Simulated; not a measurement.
# ZnS3: one candidate structure, part 2 of 3

Aim: relax ZnS3 from this start, ReO3 type (Pm-3m, No. 221), and see where it ends.

DFT PBE, scalar-relativistic, plane waves, PAW. The steps go on from the part before.

## Step 5: Second relaxation

The input, input.yaml:

```yaml
crystal:
  lattice:
    - [4.7089083948, 0.0, 0.0]
    - [0.0, 4.7089083948, 0.0]
    - [0.0, 0.0, 4.7089083948]
  atoms:
    - { symbol: Zn, position: [0.0, 0.0, 0.0] }
    - { symbol: S, position: [0.5, 0.0, 0.0] }
    - { symbol: S, position: [0.0, 0.5, 0.0] }
    - { symbol: S, position: [0.0, 0.0, 0.5] }
basis:
  ecutwfc: 420
kpoints:
  mp_grid: { grid: [10, 10, 10] }
hamiltonian:
  xc: pbe
scf:
  occupations: { method: gaussian, width: 0.1 }
output:
  forces: true
  stress: true
  eigenvalues: true
relax:
  adjacent_minimum: "off"
  f_tol: 0.01
  max_steps: 80
  cell: { stress_tol: 0.05 }
```

On the command line:

```bash
$ dft run input.yaml --threads 1 --pin off --max-ram 2560MiB --backend cpu --events-out ev --progress --plain --runs-dir out
```

Output, cut to the lines that bear on the results:

```text
Warning: RAYON_NUM_THREADS=1 ignored (pool sized by the plan → 1); use --threads N
[...]
Pseudopotentials: kind: paw
Pseudopotential: Zn, paw, valence charge 12, recommended cutoff 420 eV (normal), Zn.paw
Pseudopotential: S, paw, valence charge 6, recommended cutoff 420 eV (normal), S.paw
Functional definition: PBE
[...]
Crystal: 4 atoms, lattice volume = 104.414 Å³
[...]
--- Relaxed structure (1 steps of the walk, 1 accepted, 1 SCFs on fresh bases) ---
  F+E_penalty+E_count = -6021.91357419 eV   max|allowed force component| = 1.828e-30 eV/Å   (the final SCF, on the basis selected at the relaxed cell)
  cell:  # Å, volume = 104.4145 Å³
    - [4.7089083948, 0.0, 0.0]
    - [0.0, 4.7089083948, 0.0]
    - [0.0, 0.0, 4.7089083948]
  atoms:
    - { symbol: Zn, position: [0.0, 0.0, 0.0] }
    - { symbol: S, position: [0.5, 0.0, 0.0] }
    - { symbol: S, position: [0.0, 0.5, 0.0] }
    - { symbol: S, position: [0.0, 0.0, 0.5] }
```

Wall time 8.2 s (1 thread of Intel Xeon 6975P-C (Granite Rapids), shared host); peak memory 0.44 GiB.

The steps of the relaxation:

```csv
step,E - E(step 1) (eV/cell),largest force component (eV/Å),pressure (GPa),volume (Å³)
1,0.0000,0.0000,0.00,104.41
2,0.0000,0.0000,0.00,104.41
```

Step 1 is the start. Step 2 repeats the geometry before it on a plane-wave basis chosen anew for that cell, so its energy need not be comparable with the rows above.

|  | before | after | change |
| --- | --- | --- | --- |
| a (Å) | 4.709 | 4.709 | 0.0 % |
| b (Å) | 4.709 | 4.709 | 0.0 % |
| c (Å) | 4.709 | 4.709 | 0.0 % |
| volume (Å³/atom) | 26.10 | 26.10 | 0.0 % |
| shortest distance (Å) | 2.354 | 2.354 | 0.0 % |
| space group (0.01 Å) | Pm-3m | Pm-3m | same |

The run keeps the 48 symmetry operations of the start, so it could not have lowered the symmetry.

## Step 6: Changed: mp_grid.shift [0.5, 0.5, 0.5], mixing.algorithm msr1, mixing.beta 0.2, mixing.ndim 2

input.yaml: that of step 5 with these lines changed.

```diff
@@ -13,3 +13,3 @@
 kpoints:
-  mp_grid: { grid: [10, 10, 10] }
+  mp_grid: { grid: [10, 10, 10], shift: [0.5, 0.5, 0.5] }
 hamiltonian:
@@ -18,10 +18,6 @@
   occupations: { method: gaussian, width: 0.1 }
+  mixing: { algorithm: msr1, beta: 0.2, ndim: 2 }
 output:
   forces: true
+  eigenvalues: true
   stress: true
-  eigenvalues: true
-relax:
-  adjacent_minimum: "off"
-  f_tol: 0.01
-  max_steps: 80
-  cell: { stress_tol: 0.05 }
```

On the command line:

```bash
$ dft run input.yaml --threads 1 --pin off --max-ram 2560MiB --backend cpu --events-out ev --progress --plain --runs-dir out
```

Output, cut to the lines that bear on the results:

```text
Warning: RAYON_NUM_THREADS=1 ignored (pool sized by the plan → 1); use --threads N
[...]
[... 4 set-up lines as earlier in the session ...]
[...]
Crystal: 4 atoms, lattice volume = 104.414 Å³
[...]
  atom   4  S      0.00000000    -0.00000000     0.00000000
[...]
--- Stress (GPa, compression-positive) ---
        0.028711      -0.000000       0.000000
       -0.000000       0.028711      -0.000000
        0.000000       0.000000       0.028711
  P = ⅓ Tr σ = 0.0287 GPa (0.287 kbar)
--- Band table (eV; the first three rows and the last of 35) ---
  k-point 0: bands = ["-10.7741", "-8.8583", "-8.8583", "-4.1620", "-4.1617", "-4.1617", "-3.7413", "-3.7413", "-1.6923", "-1.5041", "-1.5041", "2.0550", "2.0550", "2.1324", "2.3452", "2.5676", "2.5676", "3.9674", "8.6898"]
[...]
```

It took 3.2 s on 1 thread of Intel Xeon 6975P-C (Granite Rapids), shared host; peak memory 0.4 GiB.

```
    run     ending  energy change  pressure (GPa)  gap (eV)  force (eV/Å)  cycles   time
 step 5  converged              0             0.0      0.00          0.00       -  8.2 s
variant  converged  +0.2 meV/atom             0.0      0.00          0.00      12  3.2 s
```

Changing the k-point mesh and mixing hardly moves the energy: +0.2 meV/atom.

## Step 7: Stability test: the unmoved cell on a coarse mesh

The input, input.yaml:

```yaml
crystal:
  lattice:
    - [0.0, 4.7089083948, 0.0]
    - [0.0, 0.0, 4.7089083948]
    - [9.4178167896, 0.0, 0.0]
  atoms:
    - { symbol: Zn, position: [0.0, 0.0, 0.0] }
    - { symbol: Zn, position: [0.0, 0.0, 0.5] }
    - { symbol: S, position: [0.0, 0.0, 0.25] }
    - { symbol: S, position: [0.0, 0.0, 0.75] }
    - { symbol: S, position: [0.5, 0.0, 0.0] }
    - { symbol: S, position: [0.5, 0.0, 0.5] }
    - { symbol: S, position: [0.0, 0.5, 0.0] }
    - { symbol: S, position: [0.0, 0.5, 0.5] }
basis:
  ecutwfc: 420
kpoints:
  mp_grid: { grid: [6, 6, 4] }
hamiltonian:
  xc: pbe
scf:
  occupations: { method: gaussian, width: 0.1 }
output:
  forces: true
  stress: true
  eigenvalues: true
```

On the command line:

```bash
$ dft run input.yaml --threads 1 --pin off --max-ram 2560MiB --backend cpu --events-out ev --progress --plain --runs-dir out
```

Output, cut to the lines that bear on the results:

```text
[...]
SCF converged after 7 iterations
Free energy (F): -12043.807922 eV
[...]
E sigma→0 (E₀):  -12043.774017 eV
Entropy (-TS):   -0.067809 eV (-8.476 meV/atom)
Fermi energy:    2.458105 eV
[...]
--- Forces (eV/Å), atoms counted from 1 ---
  atom   1  Zn     0.00000000    -0.00000000     0.00000000
  atom   2  Zn     0.00000000     0.00000000     0.00000000
  atom   3  S      0.00000000     0.00000000     0.00000000
[...]
  atom   5  S      0.00000000     0.00000000     0.00000000
  atom   6  S      0.00000000     0.00000000     0.00000000
  atom   7  S      0.00000000    -0.00000000     0.00000000
  atom   8  S      0.00000000    -0.00000000     0.00000000
[...]
--- Stress (GPa, compression-positive) ---
        0.073189      -0.000000       0.000000
       -0.000000       0.033121       0.000000
        0.000000       0.000000       0.033121
  P = ⅓ Tr σ = 0.0465 GPa (0.465 kbar)
--- Band table (eV; the first three rows and the last of 30) ---
[...]
```

Wall time 8.4 s (1 thread of Intel Xeon 6975P-C (Granite Rapids), shared host); peak memory 0.56 GiB.

The cell is 2 times the relaxed one, so that distortions of longer period can show.

(Continued in part 3 of 3.)
